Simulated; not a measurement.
# Zn: a trial structure relaxed, part 4 of 4

Aim: relax Zn from this start, graphite type (P6_3/mmc, No. 194), and see where it ends.

DFT PBE, scalar-relativistic, plane waves, PAW. The steps go on from the part before.

### 5 The relaxation (candidate A)

File input.yaml:

```yaml
crystal:
  lattice:
    - [4.4263472215, 0.0, 0.0]
    - [-2.2131736108, 3.8333291398, 0.0]
    - [0.0, 0.0, 4.819329468]
  atoms:
    - { symbol: Zn, position: [0.0, 0.0, 0.25] }
    - { symbol: Zn, position: [0.0, 0.0, 0.75] }
    - { symbol: Zn, position: [0.3333333333, 0.6666666667, 0.75] }
    - { symbol: Zn, position: [0.6666666667, 0.3333333333, 0.25] }
basis:
  ecutwfc: 420
kpoints:
  mp_grid: { grid: [12, 12, 10] }
hamiltonian:
  xc: pbe
scf:
  occupations: { method: gaussian, width: 0.1 }
output:
  forces: true
  stress: true
  eigenvalues: true
relax:
  adjacent_minimum: "off"
  f_tol: 0.01
  max_steps: 80
  cell: { stress_tol: 0.05 }
```

Standard output, shortened:

```text
Warning: RAYON_NUM_THREADS=1 ignored (pool sized by the plan → 1); use --threads N
[...]
Pseudopotentials: kind: paw
Pseudopotential: Zn, paw, valence charge 12, recommended cutoff 420 eV (normal), Zn.paw
Functional definition: PBE
[...]
Crystal: 4 atoms, lattice volume = 81.773 Å³
Basis set: ecut = 420 eV, 1571 PW (Γ), exchange–correlation on 60×60×72 points (8 copies of the dense FFT grid, shifted against one another)
[...]
  cell:  # Å, volume = 80.3161 Å³
    - [4.387327151702883, 2.861312204449626e-11, 0.0]
    - [-2.193663575876221, 3.799536768073614, 0.0]
    - [0.0, 0.0, 4.818057580198249]
  atoms:
    - { symbol: Zn, position: [-1.670106622316891e-34, 1.5909873467384646e-34, 0.24999999999999997] }
    - { symbol: Zn, position: [-4.582836826465439e-34, -7.53625585256698e-35, 0.75] }
    - { symbol: Zn, position: [0.33333333333333337, 0.6666666666666667, 0.75] }
    - { symbol: Zn, position: [0.6666666666666669, 0.33333333333333337, 0.24999999999999997] }
```

Wall time 84 s (1 thread of an x86-64 CPU, shared host); peak memory 0.64 GiB.

Step by step:

| step | energy from step 1 (eV/cell) | largest force component (eV/Å) | pressure (GPa) | volume (Å³) |
| --- | --- | --- | --- | --- |
| 1 | 0.0000 | 0.0000 | -0.66 | 81.77 |
| 2 | -0.0035 | 0.0000 | -0.32 | 81.01 |
| 3 | -0.0048 | 0.0000 | 0.03 | 80.32 |
| 4 | -0.0041 | 0.0000 | 0.03 | 80.32 |

Step 1 is the start. Step 4 repeats the geometry before it on a plane-wave basis chosen anew for that cell, so its energy need not be comparable with the rows above.

|  | before | after | change |
| --- | --- | --- | --- |
| a (Å) | 4.426 | 4.387 | -0.9 % |
| b (Å) | 4.426 | 4.387 | -0.9 % |
| c (Å) | 4.819 | 4.818 | 0.0 % |
| volume (Å³/atom) | 20.44 | 20.08 | -1.8 % |
| shortest distance (Å) | 2.410 | 2.409 | 0.0 % |
| space group (0.01 Å) | P6_3/mmc | P6_3/mmc | same |

Forces and stress were held to the start's 24 operations: a distortion of lower symmetry was not tested.

### 6 Ranking

This closing draws on all 4 parts.

Rows marked E are candidates relaxed earlier by the same steps.

| candidate | start | space group at the end | atoms | volume (Å³/atom) | energy above the lowest (meV/atom) | gap on the mesh (eV) |
| --- | --- | --- | --- | --- | --- | --- |
| E1 | simple hexagonal type (P6/mmm, No. 191) | P6/mmm | 1 | 17.49 | 0.0 | 0.00 |
| A | graphite type (P6_3/mmc, No. 194) | P6_3/mmc | 4 | 20.08 | 207.7 | 0.00 |

What this shows: E1 (P6/mmm) is lowest, 208 meV/atom under A. The ranking holds among these candidates alone.
